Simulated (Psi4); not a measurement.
# CCSD/6-31G(d) (spherical functions) run of C2H7AlO (SMILES C[CH2][AlH][OH])

What is the vertical ionisation energy of C2H7AlO at CCSD/6-31G* (spherical functions)? The job is set up through a Python script.

The results are computed with Psi4 1.11.

**1. The molecule**

C2H7AlO has 11 atoms, charge 0, and is taken as a singlet. SMILES: `C[CH2][AlH][OH]`. Geometry: relaxed at PBE0-D4/def2-TZVP. This is one conformer, not always the lowest.

Bond lengths: C1–C2 1.529 Å, C2–Al3 1.957 Å, Al3–O4 1.701 Å, C1–H5 1.094 Å, C1–H6 1.094 Å, C1–H7 1.094 Å, C2–H8 1.098 Å, C2–H9 1.098 Å, Al3–H10 1.582 Å, O4–H11 0.956 Å. Some angles: C1–C2–Al3 116.3°, C2–Al3–O4 121.1°, C1–C2–H8 110.2°, C1–C2–H9 110.2°, Al3–C2–H8 107.6°, Al3–C2–H9 107.6°, C2–C1–H5 111.7°, C2–C1–H6 112.3°, C2–C1–H7 111.7°, C2–Al3–H10 123.9°.

**2. A single-point energy at CCSD/6-31G(d) (spherical functions)**

The input, run.py:

```python
import psi4

psi4.set_memory(2200000000)
psi4.set_num_threads(1)
psi4.set_output_file('psi4.out', False)

m = psi4.geometry("""
0 1
C     -2.10061956     1.56733885     0.20106686
C      0.33240283     0.73321374     1.51556035
Al     2.37066142    -1.79127139    -0.26040426
O      1.44110514    -2.97972015    -3.09782804
H     -3.38449949    -0.02248774    -0.11092692
H     -3.14185865     2.97631865     1.29937568
H     -1.72078461     2.40618827    -1.64954193
H     -0.09316350    -0.01889726     3.40282983
H      1.54730775     2.37500779     1.88575770
H      4.95542882    -2.87748597     0.77932305
H     -0.08277000    -2.47573020    -3.92647294
units bohr
symmetry c1
""")

psi4.set_options({
    'reference': 'rhf',
    'puream': True,
    'e_convergence': 1e-09,
    'd_convergence': 1e-08,
    'scf_type': 'pk',
    'num_frozen_docc': 8,
})

result = psi4.energy('ccsd/6-31G*')
print('E =', round(result, 9))
```

On the command line:

```console
$ python run.py
```

psi4.out:

```text
[...]
  Running in c1 symmetry.
[...]
  Nuclear repulsion =  154.697806253555740
[...]
  Multiplicity = 1
[...]
  Nalpha       = 20
  Nbeta        = 20
[...]
    Number of basis functions: 74
[...]
   @RHF iter   1:  -396.44884409038013   -1.07303e+00   7.87765e-03 DIIS/ADIIS
[...]
   @RHF iter  11:  -396.61547258399105   -6.59384e-12   7.74124e-09 DIIS
[...]
    Orbital Energies [Eh]
    ---------------------
    Doubly Occupied:
       1A    -58.445451     2A    -20.530582     3A    -11.218852
       4A    -11.198299     5A     -4.873542     6A     -3.188960
       7A     -3.186647     8A     -3.184979     9A     -1.292190
      10A     -1.011848    11A     -0.832086    12A     -0.670853
      13A     -0.598619    14A     -0.584202    15A     -0.519271
      16A     -0.512482    17A     -0.489147    18A     -0.484204
      19A     -0.469099    20A     -0.387448
[...]
  @RHF Final Energy:  -396.61547258399105
   => Energetics <=
    Nuclear Repulsion Energy =            154.6978062535557399
    One-Electron Energy =                -855.2690350122304608
    Two-Electron Energy =                 303.9557561746836427
    Total Energy =                       -396.6154725839910498
[...]
 Multipole Moments:
 ------------------------------------------------------------------------------------
     Multipole            Electronic (a.u.)      Nuclear  (a.u.)        Total (a.u.)
 ------------------------------------------------------------------------------------
 L = 1.  Multiply by 2.5417464519 to convert [e a0] to [Debye]
 Dipole X            :          4.1093850           -4.6868172           -0.5774322
 Dipole Y            :         -4.1956108            4.7045078            0.5088970
 Dipole Z            :         -2.1510283            2.3355370            0.1845087
 Magnitude           :                                                    0.7914844
[...]
      * MP2 total energy                      = -397.109357975692490
[...]
      * CCSD total energy                     = -397.151015392413342
```

Standard output:

```text
E = -397.151015392
```

It took 17 s on 1 thread of AMD EPYC 7R43 (Zen 3), shared host; peak memory 0.39 GiB.

**3. The doublet cation at the same level**

The input, c2h7alo.py:

```python
import psi4

psi4.set_memory('2200 MB')
psi4.set_num_threads(1)
psi4.set_output_file('psi4.out', False)

geom = psi4.geometry("""
1 2
C     -1.111600     0.829400     0.106400
C      0.175900     0.388000     0.802000
Al     1.254500    -0.947900    -0.137800
O      0.762600    -1.576800    -1.639300
H     -1.791000    -0.011900    -0.058700
H     -1.662600     1.575000     0.687600
H     -0.910600     1.273300    -0.872900
H     -0.049300    -0.010000     1.800700
H      0.818800     1.256800     0.997900
H      2.622300    -1.522700     0.412400
H     -0.043800    -1.310100    -2.077800
symmetry c1
no_reorient
no_com
""")

psi4.set_options({
    'basis': '6-31G*',
    'reference': 'uhf',
    'puream': True,
    'e_convergence': 1e-09,
    'd_convergence': 1e-08,
    'scf_type': 'pk',
    'num_frozen_docc': 8,
    'maxiter': 100,
})

result = psi4.energy("ccsd", molecule=geom)
print(f'total energy {result:.8f} hartree = {result * 27.211386:.5f} eV')
for k, v in sorted(psi4.core.scalar_variables().items()):
    print(f'{k:45s} {v:18.10f}')
```

On the command line:

```console
$ python c2h7alo.py
```

psi4.out:

```text
[...]
  Running in c1 symmetry.
[...]
  Nuclear repulsion =  154.697806134129877
[...]
  Multiplicity = 2
[...]
  Nalpha       = 20
  Nbeta        = 19
[...]
    Number of basis functions: 74
[...]
   @UHF iter   1:  -396.11628501966828   -7.40475e-01   7.13752e-03 DIIS/ADIIS
[...]
   @UHF iter  19:  -396.27918070062253   -2.44427e-12   5.23440e-09 DIIS
[...]
   @S^2 Observed:                7.718912986E-01
[...]
    Orbital Energies [Eh]
    ---------------------
    Alpha Occupied:
       1A    -58.721381     2A    -20.734522     3A    -11.518357
       4A    -11.443902     5A     -5.144482     6A     -3.462037
       7A     -3.458051     8A     -3.454636     9A     -1.491459
      10A     -1.297357    11A     -1.103281    12A     -0.879623
      13A     -0.864860    14A     -0.853541    15A     -0.784972
      16A     -0.736718    17A     -0.730945    18A     -0.700958
      19A     -0.681931    20A     -0.680597
    Alpha Virtual:
      21A     -0.109381    22A     -0.077188    23A     -0.037886
      24A      0.030465    25A      0.042503    26A      0.046024
[...]
  @UHF Final Energy:  -396.27918070062253
   => Energetics <=
    Nuclear Repulsion Energy =            154.6978061341298769
    One-Electron Energy =                -845.4971092332265243
    Two-Electron Energy =                 294.5201223984740864
    Total Energy =                       -396.2791807006225326
  UHF NO Occupations:
  HONO-2 :   18  A 1.9985631
  HONO-1 :   19  A 1.9920473
  HONO-0 :   20  A 1.0000000
  LUNO+0 :   21  A 0.0079527
  LUNO+1 :   22  A 0.0014369
[...]
 Multipole Moments:
 ------------------------------------------------------------------------------------
     Multipole            Electronic (a.u.)      Nuclear  (a.u.)        Total (a.u.)
 ------------------------------------------------------------------------------------
 L = 1.  Multiply by 2.5417464519 to convert [e a0] to [Debye]
 Dipole X            :        -29.5790096           29.8177996            0.2387899
 Dipole Y            :         31.3377832          -30.9580603            0.3797229
 Dipole Z            :         17.0500697          -16.1877719            0.8622978
 Magnitude           :                                                    0.9719915
[...]
      * MP2 total energy                      = -396.755806705921600
[...]
      * CCSD total energy                     = -396.801621566654944
```

Standard output:

```text
total energy -396.80162157 hartree = -10797.52209 eV
CC D1 DIAGNOSTIC                                    0.0000000000
CC D2 DIAGNOSTIC                                    0.0000000000
CC NEW D1 DIAGNOSTIC                                0.0000000000
CC T1 DIAGNOSTIC                                    0.0357814059
CCSD CORRELATION ENERGY                            -0.5224408660
CCSD DOUBLES ENERGY                                -0.5224408660
CCSD ITERATIONS                                    23.0000000000
CCSD OPPOSITE-SPIN CORRELATION ENERGY              -0.4171196588
CCSD SAME-SPIN CORRELATION ENERGY                  -0.1053212073
CCSD SINGLES ENERGY                                -0.0000000000
CCSD TOTAL ENERGY                                -396.8016215667
CURRENT CORRELATION ENERGY                         -0.5224408660
CURRENT ENERGY                                   -396.8016215667
CURRENT REFERENCE ENERGY                         -396.2791807006
DD SOLVATION ENERGY                                 0.0000000000
HF KINETIC ENERGY                                 396.3646741421
HF POTENTIAL ENERGY                              -792.6438548428
HF TOTAL ENERGY                                  -396.2791807006
HF VIRIAL RATIO                                     1.9997843061
MP2 CORRELATION ENERGY                             -0.4766260053
MP2 DOUBLES ENERGY                                 -0.4766260053
MP2 OPPOSITE-SPIN CORRELATION ENERGY               -0.3625040450
MP2 SAME-SPIN CORRELATION ENERGY                   -0.1141219603
MP2 SINGLES ENERGY                                 -0.0000000000
MP2 TOTAL ENERGY                                 -396.7558067059
NUCLEAR REPULSION ENERGY                          154.6978061341
ONE-ELECTRON ENERGY                              -845.4971092332
PCM POLARIZATION ENERGY                             0.0000000000
PE ENERGY                                           0.0000000000
SCF ITERATION ENERGY                             -396.2791807006
SCF ITERATIONS                                     19.0000000000
SCF TOTAL ENERGY                                 -396.2791807006
TWO-ELECTRON ENERGY                               294.5201223985
```

It took 41 s on 1 thread of AMD EPYC 7R43 (Zen 3), shared host; peak memory 0.39 GiB.

**4. Outcome**

Level: CCSD/6-31G* (spherical functions), 8 core orbitals frozen.

```
                                                                  quantity          value
                                             singlet C2H7AlO: total energy  -397.15102 Eh
                      singlet C2H7AlO: HOMO energy (Hartree–Fock orbitals)      -10.54 eV
                      singlet C2H7AlO: LUMO energy (Hartree–Fock orbitals)        2.30 eV
                    singlet C2H7AlO: HOMO–LUMO gap (Hartree–Fock orbitals)       12.84 eV
              singlet C2H7AlO: correlation energy (8 core orbitals frozen)     -535.5 mEh
                                            singlet C2H7AlO: T1 diagnostic          0.013
                                              doublet cation: total energy  -396.80162 Eh
doublet cation: HOMO energy (Hartree–Fock orbitals) (highest over α and β)      -17.70 eV
 doublet cation: LUMO energy (Hartree–Fock orbitals) (lowest over α and β)       -7.79 eV
               doublet cation: correlation energy (8 core orbitals frozen)     -522.4 mEh
                         doublet cation: ⟨S²⟩ of the reference determinant          0.772
                                             doublet cation: T1 diagnostic          0.036
                        vertical ionisation energy (to the doublet cation)       9.507 eV
```

In words: The vertical ionisation energy comes to 9.51 eV (219 kcal/mol).
